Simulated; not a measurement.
**Selenium, beta-Sn type under RPBE: from relaxation to bulk modulus**

The plan for selenium in the beta-Sn type structure: relax it, solve it on a dense k-mesh, then scale the cell to 7 volumes from 88 to 112 % of the relaxed one and try a fit of the equation of state. Spin polarisation is left out. The k-meshes are 12×12×8 for the relaxation; 21×21×11 for the dense run; 15×15×8 for the volumes.

Program: an electronic-structure code. Level of theory: DFT RPBE, plane waves (420 eV) with PAW, scalar-relativistic; the PAW data stem from PBE, with regenerated cores. These are calculated values, not measurements.

**1. The structure to begin with**

It takes space group I4_1/amd (No. 141, tetragonal). Conventional cell: a = 5.515 Å, b = 5.515 Å, c = 3.011 Å, α = 90.00°, β = 90.00°, γ = 90.00°. Se (site symmetry -4m2) is surrounded by 6 Se at 2.86 to 3.01 Å.

As a file:

```xyz
2
Lattice="-2.7576 2.7576 1.5057 2.7576 -2.7576 1.5057 2.7576 2.7576 -1.5057" Properties=species:S:1:pos:R:3 pbc="T T T"
Se    0.0000    0.0000    0.0000
Se    0.0000    2.7576    0.7528
```

**2. Relaxation of the cell**

input.yaml reads:

```yaml
crystal:
  lattice:
    - [-2.7576008224, 2.7576008224, 1.5056500491]
    - [2.7576008224, -2.7576008224, 1.5056500491]
    - [2.7576008224, 2.7576008224, -1.5056500491]
  atoms:
    - { symbol: Se, position: [0.0, 0.0, 0.0] }
    - { symbol: Se, position: [0.75, 0.25, 0.5] }
hamiltonian:
  xc: rpbe
  pseudopotentials:
    kind: paw
    paw:
      Se: "pseudopotentials/Se.paw"
basis:
  ecutwfc: 420
  fft_grid_basis: typed
kpoints:
  mp_grid: { grid: [12, 12, 8], shift: [0, 0, 0] }
magnetization:
  spin_polarized: false
scf:
  occupations: { method: fermi_dirac, width: 0.1 }
relax:
  max_steps: 60
  f_tol: 0.01
  cell: {}
output:
  write_density: true
  write_potential: true
  elf: true
  volumetric_format: npy
```

Standard output:

```text
Warning: crystal.symmetry: narrowed to the stabiliser of the k-point mesh — unitary ops 16 → 4; excluded 12 operations that carry a point of the 12×12×8 mesh (shift [0, 0, 0]) off the mesh (the run samples exactly the mesh kpoints.mp_grid names, as under crystal.symmetry.detect: false, and its converged state has the mesh's symmetry, not the crystal's; ε∞, the Born charges and the force constants of a linear response (`dielectric:` by the response, `phonons.method: dfpt`) are averaged over those of the crystal's operations that the state keeps within a tolerance, where `mesh_tensors`, `unaveraged_element` or `gamma_mean_max_change_ev_ang2` stands beside them; a row that `dielectric.field_direction` solves alone is averaged likewise, with nothing beside; a Γ-centred mesh of equal divisions is mapped onto itself by every operation and keeps the whole group, as does a half-shifted one under kpoints.further_shifts: images)
Warning: RAYON_NUM_THREADS=2 ignored (pool sized by the plan → 2); use --threads N
Engine: dft, aarch64-unknown-linux-gnu
Pseudopotentials: kind: paw
Pseudopotential: Se, paw, valence charge 16, recommended cutoff 420 eV (normal), <dir>
Functional definition: RPBE
  parameter kappa = 0.804
  parameter beta = 0.06672455060314922
  exchange = rpbe_x(kappa = kappa, mu = beta*pi^2/3)
  correlation = pbe_c(beta = beta)
Crystal: 2 atoms, lattice volume = 45.798 Å³
Basis set: ecut = 420 eV, 877 PW (Γ), exchange–correlation on 60×60×60 points (8 copies of the dense FFT grid, shifted against one another)
Bands: 20, of which v1, the nominal top of the filled ones, is band 16 counted from 1 (15 counted from 0)
Symmetry: 4 space group operations
k-points: 320 of 1152
Non-local potential: Se, projectors of the file, l = 0: 2, l = 1: 2, l = 2: 3, l = 3: 1
PAW form: soft (Blöchl's): semilocal exchange-correlation on the pseudo side does not see the compensation charge
PAW frozen core: Se, regenerated for the run's functional, and the local potential with it (the file was generated under x = pbe(κ = 0.804, μ = 0.2195149727645171), c = pbe(β = 0.06672455060314922))
PAW one-centre angular grid: Se, 590 points (default); XC on 64 Gauss nodes
Initial density: superposition of atomic densities (neutral atoms: chi_scale 0, normalization atom), corrected by the library's trained network
Initial wavefunctions: pseudopotential atomic-orbital guess
Functional: x = rpbe, c = pbe(β = 0.06672455060314922)
SCF iter   1: F=—  HF=-10949.271479 eV  |F-HF|=—  |Δ(HF+E_count)|=         —  Δρ=2.58e-3  dr2=2.27e-3  ethr=1.77e-3  ⟨swp⟩=5.2  Hψ=28819  notcnv=0
preconditioner: auto → Kerker (q_TF=auto, 2.570 Å⁻¹)  [metal: Δε(μ)=0.007 eV  Ē_g=10.865 eV  σ=0.100 eV  W_gap=0.02  n_scr=16 (ndim 8)  ℏωp=19.0 eV  f_vac=0.000  D(μ)=1.21/eV (n_scr^D=4)]
SCF iter   2: F=—  HF=-10949.271792 eV  |F-HF|=—  |Δ(HF+E_count)|=   3.14e-4  Δρ=1.75e-3  dr2=1.06e-3  ethr=7.08e-6  ⟨swp⟩=2.3  Hψ=13469  notcnv=0
SCF iter   3: F=—  HF=-10949.272397 eV  |F-HF|=—  |Δ(HF+E_count)|=   6.05e-4  Δρ=5.66e-4  dr2=1.72e-4  ethr=3.32e-6  ⟨swp⟩=2.2  Hψ=7743  notcnv=0
SCF iter   4: F=—  HF=-10949.272464 eV  |F-HF|=—  |Δ(HF+E_count)|=   6.70e-5  Δρ=1.97e-4  dr2=1.91e-5  ethr=5.38e-7  ⟨swp⟩=2.3  Hψ=11098  notcnv=0
SCF iter   5: F=—  HF=-10949.272503 eV  |F-HF|=—  |Δ(HF+E_count)|=   3.87e-5  Δρ=5.42e-5  dr2=3.74e-7  ethr=5.97e-8  ⟨swp⟩=2.0  Hψ=8402  notcnv=0
SCF iter   6: F=—  HF=-10949.272503 eV  |F-HF|=—  |Δ(HF+E_count)|=   2.30e-7  Δρ=1.51e-5  dr2=1.19e-7  ethr=3.13e-10  ⟨swp⟩=7.3  Hψ=37409  notcnv=0
SCF iter   7: F=-10949.272503 eV  HF=-10949.272503 eV  |F-HF|=6.08e-9  |Δ(HF+E_count)|=   1.78e-7  Δρ=3.24e-6  dr2=4.93e-9  ethr=3.13e-10  ⟨swp⟩=7.4  Hψ=36513  notcnv=0
SCF 1 converged in 7 iterations: F = -10949.272503 eV  dr2 = 4.93e-9
  Residual-converged pass: ⟨swp⟩=1.0  Hψ=7680  notcnv=0  max |occ|·‖R‖ = 7.1e-9 eV (tolerance 1.0e-8 eV)  dr2=4.93e-9  dr2_onsite=2.39e-10  max |Δocc| = 4.5e-11
relax step   1: F+E_penalty+E_count = -10949.27250338 eV  Δ(F+E_penalty+E_count) = +0.000e0 eV  max|allowed force component| = 3.039e-3 eV/Å  Δτ_max = 0.0000 Å  P = +0.794 GPa  Ω = 45.798 Å³  (7 SCF iters, dr2 threshold 1.00e-7 eV, accepted)
[... from here on, the SCF cycles and remarks between the steps are left out ...]
relax step   2: F+E_penalty+E_count = -10949.28053241 eV  Δ(F+E_penalty+E_count) = -8.029e-3 eV  max|allowed force component| = 6.971e-3 eV/Å  Δτ_max = 0.0000 Å  P = -0.412 GPa  Ω = 46.659 Å³  energy of the carried Pulay correction = -3.178e-5 eV  (6 SCF iters, dr2 threshold 2.00e-7 eV, accepted)
relax step   3: F+E_penalty+E_count = -10949.32092074 eV  Δ(F+E_penalty+E_count) = -4.039e-2 eV  max|allowed force component| = 1.028e-2 eV/Å  Δτ_max = 0.0050 Å  P = -1.022 GPa  Ω = 47.130 Å³  energy of the carried Pulay correction = -5.906e-5 eV  (6 SCF iters, dr2 threshold 2.00e-7 eV, accepted)
relax step   4: F+E_penalty+E_count = -10949.32661025 eV  Δ(F+E_penalty+E_count) = -5.690e-3 eV  max|allowed force component| = 7.291e-3 eV/Å  Δτ_max = 0.0140 Å  P = +0.809 GPa  Ω = 46.440 Å³  energy of the carried Pulay correction = -4.536e-5 eV  (6 SCF iters, dr2 threshold 2.00e-7 eV, accepted)
relax step   5: F+E_penalty+E_count = -10949.33438936 eV  Δ(F+E_penalty+E_count) = -7.779e-3 eV  max|allowed force component| = 4.219e-3 eV/Å  Δτ_max = 0.0185 Å  P = +0.064 GPa  Ω = 46.805 Å³  energy of the carried Pulay correction = -5.525e-5 eV  (6 SCF iters, dr2 threshold 2.00e-7 eV, accepted)
relax step   6: F+E_penalty+E_count = -10949.36787402 eV  Δ(F+E_penalty+E_count) = -3.348e-2 eV  max|allowed force component| = 1.062e-1 eV/Å  Δτ_max = 0.0191 Å  P = -0.735 GPa  Ω = 47.209 Å³  energy of the carried Pulay correction = -6.556e-5 eV  (6 SCF iters, dr2 threshold 2.00e-7 eV, accepted)
relax step   7: F+E_penalty+E_count = -10949.43176063 eV  Δ(F+E_penalty+E_count) = -6.389e-2 eV  max|allowed force component| = 3.390e-3 eV/Å  Δτ_max = 0.1242 Å  P = +1.988 GPa  Ω = 47.171 Å³  energy of the carried Pulay correction = -6.443e-5 eV  (7 SCF iters, dr2 threshold 2.00e-7 eV, accepted)
relax step   8: F+E_penalty+E_count = -10949.50937161 eV  Δ(F+E_penalty+E_count) = -7.761e-2 eV  max|allowed force component| = 1.401e-1 eV/Å  Δτ_max = 0.0471 Å  P = +1.948 GPa  Ω = 48.254 Å³  energy of the carried Pulay correction = -1.057e-4 eV  (5 SCF iters, dr2 threshold 2.00e-7 eV, accepted)
relax step   9: F+E_penalty+E_count = -10949.67031821 eV  Δ(F+E_penalty+E_count) = -1.609e-1 eV  max|allowed force component| = 3.813e-1 eV/Å  Δτ_max = 0.1121 Å  P = +3.023 GPa  Ω = 49.846 Å³  energy of the carried Pulay correction = -1.597e-4 eV  (6 SCF iters, dr2 threshold 2.00e-7 eV, accepted)
relax step  10: F+E_penalty+E_count = -10949.79383485 eV  Δ(F+E_penalty+E_count) = -1.235e-1 eV  max|allowed force component| = 3.791e-1 eV/Å  Δτ_max = 0.1704 Å  P = +3.949 GPa  Ω = 52.145 Å³  energy of the carried Pulay correction = -2.323e-4 eV  (6 SCF iters, dr2 threshold 2.00e-7 eV, accepted)
relax step  11: F+E_penalty+E_count = -10949.79071840 eV  Δ(F+E_penalty+E_count) = +3.116e-3 eV  max|allowed force component| = 2.201e-1 eV/Å  Δτ_max = 0.0548 Å  P = -2.131 GPa  Ω = 54.748 Å³  energy of the carried Pulay correction = -3.100e-4 eV  (6 SCF iters, dr2 threshold 2.00e-7 eV, rejected (line search))
relax step  12: F+E_penalty+E_count = -10949.83935618 eV  Δ(F+E_penalty+E_count) = -4.552e-2 eV  max|allowed force component| = 1.049e-1 eV/Å  Δτ_max = 0.0289 Å  P = +2.362 GPa  Ω = 53.561 Å³  energy of the carried Pulay correction = -2.750e-4 eV  (8 SCF iters, accepted)
relax step  13: F+E_penalty+E_count = -10949.86068759 eV  Δ(F+E_penalty+E_count) = -2.133e-2 eV  max|allowed force component| = 2.246e-3 eV/Å  Δτ_max = 0.0043 Å  P = +0.588 GPa  Ω = 55.737 Å³  energy of the carried Pulay correction = -3.387e-4 eV  (5 SCF iters, dr2 threshold 2.00e-7 eV, accepted)
relax step  14: F+E_penalty+E_count = -10949.87098502 eV  Δ(F+E_penalty+E_count) = -1.030e-2 eV  max|allowed force component| = 2.319e-2 eV/Å  Δτ_max = 0.0223 Å  P = +0.217 GPa  Ω = 57.544 Å³  energy of the carried Pulay correction = -3.924e-4 eV  (5 SCF iters, dr2 threshold 2.00e-7 eV, accepted)
relax step  15: F+E_penalty+E_count = -10949.88009783 eV  Δ(F+E_penalty+E_count) = -9.113e-3 eV  max|allowed force component| = 3.659e-2 eV/Å  Δτ_max = 0.0076 Å  P = -0.272 GPa  Ω = 60.053 Å³  energy of the carried Pulay correction = -4.609e-4 eV  (5 SCF iters, dr2 threshold 2.00e-7 eV, accepted)
relax step  16: F+E_penalty+E_count = -10949.88121706 eV  Δ(F+E_penalty+E_count) = -1.119e-3 eV  max|allowed force component| = 8.337e-3 eV/Å  Δτ_max = 0.0075 Å  P = -0.080 GPa  Ω = 60.246 Å³  energy of the carried Pulay correction = -4.659e-4 eV  (4 SCF iters, dr2 threshold 2.00e-7 eV, accepted)
relax step  17: F+E_penalty+E_count = -10949.88131002 eV  Δ(F+E_penalty+E_count) = -9.296e-5 eV  max|allowed force component| = 1.000e-3 eV/Å  Δτ_max = 0.0018 Å  P = +0.035 GPa  Ω = 60.083 Å³  energy of the carried Pulay correction = -4.615e-4 eV  (3 SCF iters, dr2 threshold 1.00e-7 eV, accepted)
relax step  18: F+E_penalty+E_count = -10949.88131648 eV  Δ(F+E_penalty+E_count) = -6.457e-6 eV  max|allowed force component| = 2.859e-4 eV/Å  Δτ_max = 0.0004 Å  P = +0.001 GPa  Ω = 60.135 Å³  energy of the carried Pulay correction = -4.629e-4 eV  (3 SCF iters, dr2 threshold 1.26e-8 eV, accepted)
relax step  19: F+E_penalty+E_count = -10949.92435538 eV  Δ(F+E_penalty+E_count) = -4.304e-2 eV  max|allowed force component| = 5.719e-4 eV/Å  Δτ_max = 0.0000 Å  P = +1.135 GPa  Ω = 60.135 Å³  stress off target by 2.19e0 GPa  SCF on the basis re-selected at this cell (its energy is not comparable with the rows above)  (8 SCF iters)
relax step  20: F+E_penalty+E_count = -10949.95052276 eV  Δ(F+E_penalty+E_count) = -2.617e-2 eV  max|allowed force component| = 2.051e-3 eV/Å  Δτ_max = 0.0203 Å  P = +0.798 GPa  Ω = 62.835 Å³  energy of the carried Pulay correction = -6.268e-5 eV  (5 SCF iters, dr2 threshold 2.00e-7 eV, accepted)
relax step  21: F+E_penalty+E_count = -10949.96518072 eV  Δ(F+E_penalty+E_count) = -1.466e-2 eV  max|allowed force component| = 8.708e-3 eV/Å  Δτ_max = 0.0188 Å  P = +0.262 GPa  Ω = 65.982 Å³  energy of the carried Pulay correction = -1.334e-4 eV  (5 SCF iters, dr2 threshold 2.00e-7 eV, accepted)
relax step  22: F+E_penalty+E_count = -10949.97226858 eV  Δ(F+E_penalty+E_count) = -7.088e-3 eV  max|allowed force component| = 2.046e-2 eV/Å  Δτ_max = 0.0173 Å  P = +0.034 GPa  Ω = 68.770 Å³  energy of the carried Pulay correction = -1.908e-4 eV  (5 SCF iters, dr2 threshold 2.00e-7 eV, accepted)
relax step  23: F+E_penalty+E_count = -10949.97538843 eV  Δ(F+E_penalty+E_count) = -3.120e-3 eV  max|allowed force component| = 1.900e-3 eV/Å  Δτ_max = 0.0116 Å  P = -0.121 GPa  Ω = 71.282 Å³  energy of the carried Pulay correction = -2.382e-4 eV  (5 SCF iters, dr2 threshold 2.00e-7 eV, accepted)
relax step  24: F+E_penalty+E_count = -10949.97579337 eV  Δ(F+E_penalty+E_count) = -4.049e-4 eV  max|allowed force component| = 7.670e-3 eV/Å  Δτ_max = 0.0007 Å  P = -0.099 GPa  Ω = 71.582 Å³  energy of the carried Pulay correction = -2.431e-4 eV  (3 SCF iters, dr2 threshold 2.00e-7 eV, accepted)
relax step  25: F+E_penalty+E_count = -10949.97600608 eV  Δ(F+E_penalty+E_count) = -2.127e-4 eV  max|allowed force component| = 5.907e-3 eV/Å  Δτ_max = 0.0004 Å  P = +0.048 GPa  Ω = 71.468 Å³  energy of the carried Pulay correction = -2.400e-4 eV  (4 SCF iters, dr2 threshold 1.75e-7 eV, accepted)
relax step  26: F+E_penalty+E_count = -10949.97602366 eV  Δ(F+E_penalty+E_count) = -1.759e-5 eV  max|allowed force component| = 3.823e-4 eV/Å  Δτ_max = 0.0004 Å  P = +0.006 GPa  Ω = 71.521 Å³  energy of the carried Pulay correction = -2.412e-4 eV  (3 SCF iters, dr2 threshold 1.50e-8 eV, accepted)
relax step  27: F+E_penalty+E_count = -10949.97953201 eV  Δ(F+E_penalty+E_count) = -3.508e-3 eV  max|allowed force component| = 1.122e-4 eV/Å  Δτ_max = 0.0000 Å  P = +0.109 GPa  Ω = 71.521 Å³  stress off target by 2.59e-1 GPa  SCF on the basis re-selected at this cell (its energy is not comparable with the rows above)  (10 SCF iters)
relax step  28: F+E_penalty+E_count = -10949.98194251 eV  Δ(F+E_penalty+E_count) = -2.410e-3 eV  max|allowed force component| = 4.459e-2 eV/Å  Δτ_max = 0.0168 Å  P = +0.036 GPa  Ω = 74.051 Å³  energy of the carried Pulay correction = -5.676e-5 eV  (5 SCF iters, dr2 threshold 1.68e-7 eV, accepted)
relax step  29: F+E_penalty+E_count = -10949.98441573 eV  Δ(F+E_penalty+E_count) = -2.473e-3 eV  max|allowed force component| = 9.407e-3 eV/Å  Δτ_max = 0.0048 Å  P = +0.065 GPa  Ω = 76.215 Å³  energy of the carried Pulay correction = -1.123e-4 eV  (4 SCF iters, dr2 threshold 2.00e-7 eV, accepted)
relax step  30: F+E_penalty+E_count = -10949.98491476 eV  Δ(F+E_penalty+E_count) = -4.990e-4 eV  max|allowed force component| = 9.908e-4 eV/Å  Δτ_max = 0.0058 Å  P = +0.018 GPa  Ω = 77.288 Å³  energy of the carried Pulay correction = -1.451e-4 eV  (5 SCF iters, dr2 threshold 2.00e-8 eV, accepted)
relax step  31: F+E_penalty+E_count = -10949.98527319 eV  Δ(F+E_penalty+E_count) = -3.584e-4 eV  max|allowed force component| = 6.673e-3 eV/Å  Δτ_max = 0.0107 Å  P = +0.008 GPa  Ω = 79.592 Å³  energy of the carried Pulay correction = -2.232e-4 eV  (6 SCF iters, dr2 threshold 9.42e-9 eV, accepted)
relax step  32: F+E_penalty+E_count = -10949.98529017 eV  Δ(F+E_penalty+E_count) = -1.698e-5 eV  max|allowed force component| = 5.495e-4 eV/Å  Δτ_max = 0.0013 Å  P = -0.001 GPa  Ω = 79.414 Å³  energy of the carried Pulay correction = -2.167e-4 eV  (5 SCF iters, accepted)
relax step  33: F+E_penalty+E_count = -10949.98567605 eV  Δ(F+E_penalty+E_count) = -3.859e-4 eV  max|allowed force component| = 6.078e-4 eV/Å  Δτ_max = 0.0000 Å  P = +0.006 GPa  Ω = 79.414 Å³  stress off target by 2.55e-2 GPa  SCF on the basis re-selected at this cell (its energy is not comparable with the rows above)  (9 SCF iters)
basis re-selected at this cell: Δ(F+E_penalty+E_count) = -3.859e-4 eV, ΔP = +0.007 GPa vs the last step (what re-selecting the basis moved, of the pressure what is left beyond the Pulay correction that the steps carried, after the strain that the cell walked since its last selection, with what the two solves' SCF thresholds leave and, on support functions, any second-order correction that the steps lacked; it is no measure of the basis error at this ecutwfc). The dense FFT grid was sized anew with the basis: this SCF ran on 45×45×40 points, the steps before it on 40×40×40, so part of this shift can come from that change (see relax.cell in the input reference). This SCF's stress stands 2.55e-2 GPa from its target on what of the cell is left free (relax.cell.stress_tol is 5.00e-2 GPa) and its largest allowed force component is 6.08e-4 eV/Å (relax.f_tol is 1.00e-2 eV/Å): within both
SCF converged after 9 iterations
Free energy (F): -10949.985676 eV
Harris-Foulkes:  -10949.985676 eV  (|F-HF|=1.27e-11)
Internal energy: -10949.960352 eV  (E = F + TS)
E sigma→0 (E₀):  -10949.973014 eV
Entropy (-TS):   -0.025324 eV (-12.662 meV/atom)
Fermi energy:    3.328852 eV
--- Per-component energies (eV) ---
  E_band       = -933.592568
  E_kinetic    = 232.169602
  E_local      = -6918.940352  (includes V_loc(G=0)·N_el)
  E_nonlocal   = -1191.759235
  E_hartree    = 3349.941733
  E_xc         = -206.675905
  E_vxc        = -193.261537  (∫ρ·V_xc dr)
  E_paw        = -3835.215385  (= ΣΔE_a)
  E_vpaw       = 438.316852  (= ΣTr[D̂ρ^β])
  E_aug_tail   = -0.001176  (compensation charges beyond the density's cutoff)
  E_ewald      = -2378.930436
  E_core_change = -0.549198  (= ΣΔE_core)
  E_smearing   = -0.025324  (= −TS)
  E_closure    = 0.000000  (closes the sum)
  Σ components = -10949.985676   (vs F -10949.985676, Δ=0.00e0)
--- Forces (eV/Å), atoms counted from 1 ---
  atom   1  Se    -0.00060776     0.00060776     0.00000000
  atom   2  Se     0.00060776    -0.00060776    -0.00000000
  max |Σ_I F_I| component: 1.08e-19 eV/Å
--- Stress (GPa, compression-positive) ---
        0.011061      -0.014424      -0.001284
       -0.014424       0.011061      -0.001284
       -0.001284      -0.001284      -0.003377
  P = ⅓ Tr σ = 0.0062 GPa (0.062 kbar)
--- Band table (eV; the first three rows and the last of 320) ---
  k-point 0: bands = ["-45.0359", "-45.0091", "-44.9984", "-44.9921", "-44.9070", "-44.8833", "-44.8130", "-44.8108", "-44.8005", "-44.7957", "-12.0708", "-8.4084", "-2.7237", "0.4040", "1.2466", "4.7983", "5.0896", "7.2640", "7.4699", "11.4060"]
  k-point 1: bands = ["-45.0349", "-45.0085", "-45.0006", "-44.9928", "-44.9054", "-44.8838", "-44.8129", "-44.8109", "-44.8002", "-44.7958", "-11.9804", "-8.6579", "-2.5397", "0.7227", "1.0480", "4.8682", "4.9793", "7.1385", "7.8544", "10.4207"]
  k-point 2: bands = ["-45.0320", "-45.0067", "-45.0062", "-44.9947", "-44.9014", "-44.8854", "-44.8126", "-44.8111", "-44.7995", "-44.7961", "-11.7117", "-9.2641", "-2.0980", "0.5224", "1.6195", "4.8407", "5.0896", "6.8017", "8.4856", "9.2485"]
  k-point 319: bands = ["-45.0209", "-45.0209", "-45.0007", "-45.0007", "-44.8918", "-44.8918", "-44.8118", "-44.8118", "-44.7975", "-44.7975", "-10.6849", "-10.6849", "-0.9728", "-0.9728", "4.2239", "4.2239", "5.8612", "5.8612", "9.2819", "9.2819"]
--- Relaxed structure (30 steps of the walk, 29 accepted, 3 SCFs on fresh bases) ---
  F+E_penalty+E_count = -10949.98567605 eV   max|allowed force component| = 6.078e-4 eV/Å   (the final SCF, on the basis selected at the relaxed cell)
  cell:  # Å, volume = 79.4137 Å³
    - [-4.388548042144553, 4.0325857892593815, 1.4167441641793135]
    - [4.032585789259381, -4.388548042144554, 1.4167441641793135]
    - [3.588038232252894, 3.5880382322528943, -2.068689682253888]
  atoms:
    - { symbol: Se, position: [0.08044419565844087, -0.08044419565844091, -1.3615867488811838e-17] }
    - { symbol: Se, position: [0.6695558043415591, 0.33044419565844096, 0.5000000000000001] }
```

Run time: 5.2 min. Hardware: 2 threads of an Arm CPU, shared host; peak memory 0.7 GiB.

Step by step:

```csv
step,energy change (meV/atom),largest force (eV/Å),pressure (GPa),volume (Å³/atom),accepted
1,0.00,0.0030,0.79,22.899,yes
3,-24.21,0.0103,-1.02,23.565,yes
5,-30.94,0.0042,0.06,23.403,yes
7,-79.63,0.0034,1.99,23.586,yes
9,-198.91,0.3813,3.02,24.923,yes
11,-259.11,0.2201,-2.13,27.374,no
13,-294.09,0.0022,0.59,27.869,yes
15,-303.80,0.0366,-0.27,30.026,yes
17,-304.40,0.0010,0.04,30.042,yes
19,-325.93,0.0006,1.14,30.067,yes
21,-346.34,0.0087,0.26,32.991,yes
23,-351.44,0.0019,-0.12,35.641,yes
25,-351.75,0.0059,0.05,35.734,yes
27,-353.51,0.0001,0.11,35.760,yes
29,-355.96,0.0094,0.07,38.108,yes
31,-356.38,0.0067,0.01,39.796,yes
33,-356.59,0.0006,0.01,39.707,yes
```

Steps that repeat a cell are solved on a basis chosen anew, so their changes of energy are no gain of the relaxation.

Changes in the cell that was computed:

|  | before | after | change |
| --- | --- | --- | --- |
| a (Å) | 4.180 | 6.126 | +46.5 % |
| b (Å) | 4.180 | 6.126 | +46.5 % |
| c (Å) | 4.180 | 5.480 | +31.1 % |
| α (°) | 97.45 | 97.20 | -0.3 % |
| β (°) | 97.45 | 97.20 | -0.3 % |
| γ (°) | 137.78 | 152.83 | +10.9 % |
| volume (Å³/atom) | 22.899 | 39.707 | +73.4 % |
| shortest distance (Å) | 2.859 | 2.549 | -10.8 % |
| space group (spins left aside) | I4_1/amd | C2/c | changed |

(Part 1 of 2 ends here.)
